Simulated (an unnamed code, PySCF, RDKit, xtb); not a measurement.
# SiPHF2: a search for the lowest isomer, part 2 of 2

Only the formula SiPHF2 is given. Aim: find the structure of lowest free energy at 298.15 K, then its properties.

xtb, the unnamed code and PySCF; isolated molecules.

### 13 Frequencies after a tight-binding relaxation (GFN2-xTB)

Input file start.xyz:

```xyz
5
c135a
F      0.461031     0.863891    -2.810296
F     -0.248868    -1.579742    -2.783967
P     -2.190975     0.411607    -0.973241
Si    -0.636242    -0.134812    -2.212832
H     -2.545568    -0.974239    -0.993161
```

Started as:

```sh
xtb start.xyz --gfn 2 --ohess tight
```

Log, cut to the lines that bear on the results:

```text
* xtb version 6.7.1
[...]
          :  # basis functions                  29          :
[...]
          :  # electrons                        24          :
[...]
          :  Hamiltonian                  GFN2-xTB          :
[...]
          :  net charge                          0          :
          :  unpaired electrons                  0          :
[...]
   *** convergence criteria satisfied after 14 iterations ***
[...]
   *** GEOMETRY OPTIMIZATION CONVERGED AFTER 11 ITERATIONS ***
[...]
   *** convergence criteria satisfied after 3 iterations ***
[...]
         ::                     SUMMARY                     ::
         :::::::::::::::::::::::::::::::::::::::::::::::::::::
         :: total energy             -14.303618463050 Eh    ::
         :: gradient norm              0.000263775433 Eh/a0 ::
         :: HOMO-LUMO gap              2.924300319824 eV    ::
         ::.................................................::
         :: SCC energy               -14.361256678226 Eh    ::
         :: -> isotropic ES            0.029748915318 Eh    ::
         :: -> anisotropic ES          0.001198704576 Eh    ::
         :: -> anisotropic XC         -0.011243630733 Eh    ::
         :: -> dispersion             -0.002936940113 Eh    ::
         :: repulsion energy           0.057638215175 Eh    ::
         :: add. restraining           0.000000000000 Eh    ::
         :: total charge               0.000000000000 e     ::
         :::::::::::::::::::::::::::::::::::::::::::::::::::::
[...]
        12        2.0000           -0.3597480              -9.7892 (HOMO)
        13                         -0.2522818              -6.8649 (LUMO)
[...]
     #   Z          covCN         q      C6AA      α(0)
     1   9          0.705    -0.238    11.644     4.029
     2   9          0.705    -0.223    11.490     4.002
     3  15          1.913    -0.106   184.762    25.679
     4  14          2.347     0.519   176.027    28.771
     5   1          0.977     0.048     2.343     2.392
[...]
          | TOTAL ENERGY              -14.303618463046 Eh   |
          | TOTAL ENTHALPY            -14.283033591209 Eh   |
          | TOTAL FREE ENERGY         -14.318454570307 Eh   |
          | GRADIENT NORM               0.000263821466 Eh/α |
[...]
```

### 14 Electronic excitations (TD-B3LYP/def2-SVPD)

An in-house driver calls PySCF's response routines at TD-B3LYP/def2-SVPD; it has no typed input.

Log:

```text
coarse grid: 6040 points
cycle   1  E = -830.7270280965  dE =  3.484e-01  |g| = 6.837e-01  |ddm| = 2.624e+00
cycle   2  E = -830.5665798834  dE =  1.604e-01  |g| = 1.165e+00  |ddm| = 1.636e+00
cycle   3  E = -830.8196022088  dE = -2.530e-01  |g| = 3.181e-02  |ddm| = 1.009e+00
cycle   4  E = -830.8198744145  dE = -2.722e-04  |g| = 1.569e-02  |ddm| = 6.231e-02
cycle   5  E = -830.8199460292  dE = -7.161e-05  |g| = 5.737e-03  |ddm| = 2.431e-02
cycle   6  E = -830.8199511438  dE = -5.115e-06  |g| = 1.634e-03  |ddm| = 4.688e-03
final grid: 52432 points
cycle   7  E = -830.9143672622  dE = -4.134e-06  |g| = 3.507e-03  |ddm| = 1.532e-02
cycle   8  E = -830.9143635890  dE =  3.673e-06  |g| = 5.901e-03  |ddm| = 5.987e-03
cycle   9  E = -830.9143692763  dE = -5.687e-06  |g| = 2.323e-04  |ddm| = 3.834e-03
cycle  10  E = -830.9143692892  dE = -1.295e-08  |g| = 8.060e-05  |ddm| = 4.447e-04
cycle  11  E = -830.9143692910  dE = -1.724e-09  |g| = 2.931e-05  |ddm| = 1.489e-04
cycle  12  E = -830.9143692913  dE = -3.149e-10  |g| = 9.536e-06  |ddm| = 5.659e-05
converged SCF energy = -830.9143692913

Static polarisability (au): isotropic 54.700, principal 46.323 47.221 70.556

Singlet excitations
state   eV       nm        f      main configurations
  1   3.9729    312.1   0.03957   H->L 0.99
  2   4.8866    253.7   0.07238   H->L+1 0.83, H-1->L 0.14
  3   5.3698    230.9   0.01059   H->L+2 0.98
  4   6.3315    195.8   0.00102   H->L+3 0.86, H-1->L+1 0.12
  5   6.3853    194.2   0.02563   H-1->L+1 0.83, H->L+3 0.12
  6   6.4373    192.6   0.20962   H-1->L 0.78, H->L+1 0.08
  7   7.4317    166.8   0.00014   H->L+4 0.98
  8   7.7292    160.4   0.02734   H-1->L+2 0.49, H-2->L 0.46

Triplet excitations (Tamm-Dancoff, eV): 3.2065 3.2965 4.9881
```

The roots found:

```tsv
excited state	energy (eV)	strength
1	3.973	0.0396
2	4.887	0.0724
3	5.370	0.0106
4	6.332	0.0010
5	6.385	0.0256
6	6.437	0.2096
7	7.432	0.0001
8	7.729	0.0273
```

### 15 NMR shieldings (GIAO PBE0/pcSseg-1)

An in-house driver calls PySCF's response routines at GIAO PBE0/pcSseg-1; it has no typed input.

Log:

```text
coarse grid: 6040 points
cycle   1  E = -830.6051762389  dE =  3.595e-01  |g| = 7.085e-01  |ddm| = 2.226e+00
cycle   2  E = -830.4920940499  dE =  1.131e-01  |g| = 1.096e+00  |ddm| = 1.254e+00
cycle   3  E = -830.6972493947  dE = -2.052e-01  |g| = 2.889e-02  |ddm| = 7.931e-01
cycle   4  E = -830.6973899853  dE = -1.406e-04  |g| = 1.557e-02  |ddm| = 4.825e-02
cycle   5  E = -830.6974540801  dE = -6.409e-05  |g| = 7.134e-03  |ddm| = 2.683e-02
cycle   6  E = -830.6974651750  dE = -1.109e-05  |g| = 1.992e-03  |ddm| = 8.790e-03
cycle   7  E = -830.6974663270  dE = -1.152e-06  |g| = 2.602e-04  |ddm| = 2.863e-03
final grid: 52432 points
cycle   8  E = -830.7310521309  dE = -1.545e-05  |g| = 2.120e-03  |ddm| = 1.168e-02
cycle   9  E = -830.7310505648  dE =  1.566e-06  |g| = 2.943e-03  |ddm| = 6.204e-03
cycle  10  E = -830.7310531923  dE = -2.628e-06  |g| = 4.640e-04  |ddm| = 4.332e-03
cycle  11  E = -830.7310532553  dE = -6.295e-08  |g| = 7.165e-05  |ddm| = 6.018e-04
cycle  12  E = -830.7310532565  dE = -1.176e-09  |g| = 1.806e-05  |ddm| = 9.729e-05
cycle  13  E = -830.7310532565  dE = -5.866e-11  |g| = 8.724e-06  |ddm| = 2.233e-05
converged SCF energy = -830.7310532565

GIAO shielding tensors (ppm)
atom      isotropic    diamagn.    paramagn.     s11        s22        s33       span
  0 F      264.901     469.864    -204.963    179.259    220.762    394.682    215.424
  1 F      258.996     469.831    -210.834    176.821    204.309    395.860    219.039
  2 P      659.779     967.138    -307.359    538.841    697.730    742.767    203.926
  3 Si     280.295     879.154    -598.858     55.350    276.024    509.511    454.161
  4 H       30.698      28.900       1.797     24.460     28.307     39.326     14.866
```

Isotropic shieldings, averaged over atoms that the bond graph makes equivalent (absolute, not shifts):

```tsv
atoms	shielding (ppm)
F1, F2	261.9
P3	659.8
Si4	280.3
H5	30.70
```

### 16 The cation at the same geometry (PBE0/def2-TZVPD)

Input file input.yaml:

```yaml
crystal:
  periodic: [false, false, false]
  atoms:
    - {symbol: F, position_ang: [0.461031, 0.863891, -2.810296]}
    - {symbol: F, position_ang: [-0.248868, -1.579742, -2.783967]}
    - {symbol: P, position_ang: [-2.190975, 0.411607, -0.973241]}
    - {symbol: Si, position_ang: [-0.636242, -0.134812, -2.212832]}
    - {symbol: H, position_ang: [-2.545568, -0.974239, -0.993161]}
basis:
  gaussian: {orbitals: def2-TZVPD}
total_charge: 1
magnetization: {spin_polarized: true, initial_magnetization: 1}
hamiltonian: {xc: {name: PBE0}}
```

Started as:

```sh
dft run input.yaml --threads 2 --pin off --max-ram 4350MiB --events-out events.jsonl --progress --plain --runs-dir runs
```

Log:

```text
Warning: RAYON_NUM_THREADS=2 ignored (pool sized by the plan → 2); use --threads N
[... 2 set-up lines as earlier in the session ...]
  parameter a = 0.25
  parameter kappa = 0.804
  parameter beta = 0.06672455060314922
  exchange = (1 - a)*pbe_x(kappa = kappa, mu = beta*pi^2/3) + a*exact_x
  correlation = pbe_c(beta = beta)
1033 factors; their error is unknown
mean field evaluation 1: about -22589.6847 eV, gradient 6.1e1 eV
mean field evaluation 2: about -22520.4249 eV, gradient 1.4e2 eV
mean field evaluation 4: about -22600.5063 eV, gradient 6.2e0 eV
mean field evaluation 8: about -22600.6477 eV, gradient 8.1e-2 eV
mean field evaluation 16: about -22600.7002 eV, gradient 7.3e-5 eV
mean field -22600.70023016 eV, -830.5604141535 hartree, gradient 1.1e-5 eV, S^2 0.755422; 0 other end points of the search recorded, 0 dependent functions left out
reference -22600.70026515 eV, -830.5604154395 hartree; 24, 23 occupied and 151, 152 virtual orbitals, 1033 factors
Total energy: -22600.70026515 eV, -830.5604154395 hartree
```

Run time: 4.8 s. Hardware: 2 threads of Arm Neoverse V2, shared host.

Difference from the parent: 9.25 eV.

### 17 The anion at the same geometry (PBE0/def2-TZVPD)

input.yaml, as its differences from that of step 16:

```diff
@@ -9,5 +9,11 @@
 basis:
-  gaussian: {orbitals: def2-TZVPD}
-total_charge: 1
-magnetization: {spin_polarized: true, initial_magnetization: 1}
-hamiltonian: {xc: {name: PBE0}}
+  gaussian:
+    orbitals: def2-TZVPD
+hamiltonian:
+  xc: pbe0
+scf:
+  lower_state_search: "off"
+magnetization:
+  spin_polarized: true
+  initial_magnetization: 1
+total_charge: -1
```

Started as:

```sh
dft run input.yaml --threads 2 --pin off --max-ram 4350MiB --events-out events.jsonl --progress --plain --runs-dir runs
```

Log, cut to the lines that bear on the results:

```text
Warning: RAYON_NUM_THREADS=2 ignored (pool sized by the plan → 2); use --threads N
[... 2 set-up lines as earlier in the session ...]
[...]
1033 factors; their error is unknown
[...]
mean field -22610.07987704 eV, -830.9051098186 hartree, gradient 2.7e-6 eV, S^2 0.765404; 0 other end points of the search recorded, 0 dependent functions left out
reference -22610.07990861 eV, -830.9051109788 hartree; 25, 24 occupied and 150, 151 virtual orbitals, 1033 factors
Total energy: -22610.07990861 eV, -830.9051109788 hartree
Checks for a lower state left out: stability, starts, cluster_reference, orbital_swaps, neighbouring_geometries, increment
```

Run time: 3.9 s. Hardware: 2 threads of Arm Neoverse V2, shared host.

Parent less the species with the added electron: 0.13 eV.

### 18 The triplet at the same geometry (PBE0/def2-TZVPD)

input.yaml, as its differences from that of step 17:

```diff
@@ -11,9 +11,6 @@
     orbitals: def2-TZVPD
+magnetization:
+  spin_polarized: true
+  initial_magnetization: 2
 hamiltonian:
   xc: pbe0
-scf:
-  lower_state_search: "off"
-magnetization:
-  spin_polarized: true
-  initial_magnetization: 1
-total_charge: -1
```

Started as:

```sh
dft run input.yaml --threads 2 --pin off --max-ram 4350MiB --events-out events.jsonl --progress --plain --runs-dir runs
```

Log, cut to the lines that bear on the results:

```text
Warning: RAYON_NUM_THREADS=2 ignored (pool sized by the plan → 2); use --threads N
[... 7 set-up lines as earlier in the session ...]
1033 factors; their error is unknown
mean field evaluation 1: about -22603.3733 eV, gradient 3.2e1 eV
mean field evaluation 2: about -22597.0541 eV, gradient 5.8e1 eV
mean field evaluation 4: about -22606.5567 eV, gradient 1.3e0 eV
mean field evaluation 8: about -22606.5672 eV, gradient 4.6e-2 eV
mean field evaluation 16: about -22606.6179 eV, gradient 2.9e-4 eV
mean field evaluation 32: about -22606.7444 eV, gradient 2.2e-2 eV
mean field -22606.74435748 eV, -830.7825317358 hartree, gradient 1.1e-5 eV, S^2 2.016200; 2 other end points of the search recorded, 0 dependent functions left out
reference -22606.74439653 eV, -830.7825331707 hartree; 25, 23 occupied and 150, 152 virtual orbitals, 1033 factors
Total energy: -22606.74439653 eV, -830.7825331707 hartree
```

Run time: 15 s. Hardware: 2 threads of Arm Neoverse V2, shared host; peak memory 0.49 GiB.

It lies 3.21 eV above the singlet.

### 19 Stability of the closed-shell solution (PBE0/def2-SVP)

Input file calc.py:

```python
# F[Si](F)=P
from pyscf import gto, dft

molecule = gto.Mole()
molecule.atom = '''
F        0.461031       0.863891      -2.810296
F       -0.248868      -1.579742      -2.783967
P       -2.190975       0.411607      -0.973241
Si      -0.636242      -0.134812      -2.212832
H       -2.545568      -0.974239      -0.993161
'''
molecule.verbose = 3
molecule.charge = 0
molecule.basis = 'def2-svp'
molecule.max_memory = 3100
molecule.build()

calc0 = dft.RKS(molecule, xc='pbe0')
calc0 = calc0.density_fit(auxbasis='def2-universal-jkfit')
calc0.max_cycle = 100
calc0.grids.level = 3
calc0.kernel()
if not calc0.converged:
    calc0 = calc0.newton().run(calc0.mo_coeff, calc0.mo_occ)

e_final = calc0.e_tot
print('E(%s) = %.9f' % ('PBE0', e_final))
mo_i, mo_e, stable_i, stable_e = calc0.stability(internal=True, external=True, return_status=True)
print('stable: internal', stable_i, 'external', stable_e)
```

Started as:

```sh
OMP_NUM_THREADS=2 python calc.py
```

Log:

```text
converged SCF energy = -830.413595447627
E(PBE0) = -830.413595448
<class 'pyscf.df.df_jk.DFRKS'> wavefunction is stable in the internal stability analysis
<class 'pyscf.df.df_jk.DFRKS'> wavefunction is stable in the real -> complex stability analysis
<class 'pyscf.df.df_jk.DFRKS'> wavefunction is stable in the RHF/RKS -> UHF/UKS stability analysis
stable: internal True external True
```

### 20 Outcome

The summary covers parts 1 to 2.

| quantity | value |
| --- | --- |
| lowest structure found | F[Si](F)=P, singlet, Cs |
| next finalist | F/[SiH]=P\F, singlet, 41.9 kcal/mol higher in G |
| share at equilibrium, among the finalists | 100.0 % |
| funnel | 25 starts, 9 minima at GFN2-xTB, 9 screening runs, 3 relaxed, 3 ranked |
| harmonic wavenumbers, lowest and highest (B3LYP-D3(BJ)/6-311G**) | 189 and 2354 cm⁻¹ |
| rotational constants, same geometry | 0.2655, 0.1035, 0.07448 cm⁻¹ |
| dipole moment (PBE0/def2-TZVPD) | 0.46 D |
| HOMO energy (PBE0/def2-TZVPD) | -7.08 eV |
| LUMO energy (PBE0/def2-TZVPD) | -1.70 eV |
| HOMO–LUMO gap (PBE0/def2-TZVPD) | 5.38 eV |
| lowest excitation (TD-B3LYP/def2-SVPD) | 3.97 eV (f = 0.040) |
| strongest of the states computed, same level | 6.44 eV (f = 0.210) |
| lowest triplet excitation, same level, Tamm-Dancoff | 3.21 eV |
| vertical ionisation energy | 9.25 eV |
| vertical electron affinity | 0.13 eV |
| vertical triplet less singlet | +3.21 eV |

`F[Si](F)=P` comes out lowest. The margin of 41.9 kcal/mol over the next finalist is beyond the usual error of the last level; it says nothing of structures that weren't ranked. GFN2-xTB, r2SCAN-D4/def2-SVP, B3LYP-D3(BJ)/6-311G**, HF/def2-TZVPP and MP2/def2-TZVPP already put its bonding pattern lowest among the structures in one piece; HF/STO-3G favours the singlet [F][Si][PH][F] ‡. Lowest found is not proven lowest: the search is finite, and each finalist counts with one conformer. The lowest isomer need not be the one that is made and kept in a bottle, which depends on barriers.

‡ marks the bonded skeleton alone, with all bonds drawn single: no Lewis structure was assigned that passes a check against the bond lengths.
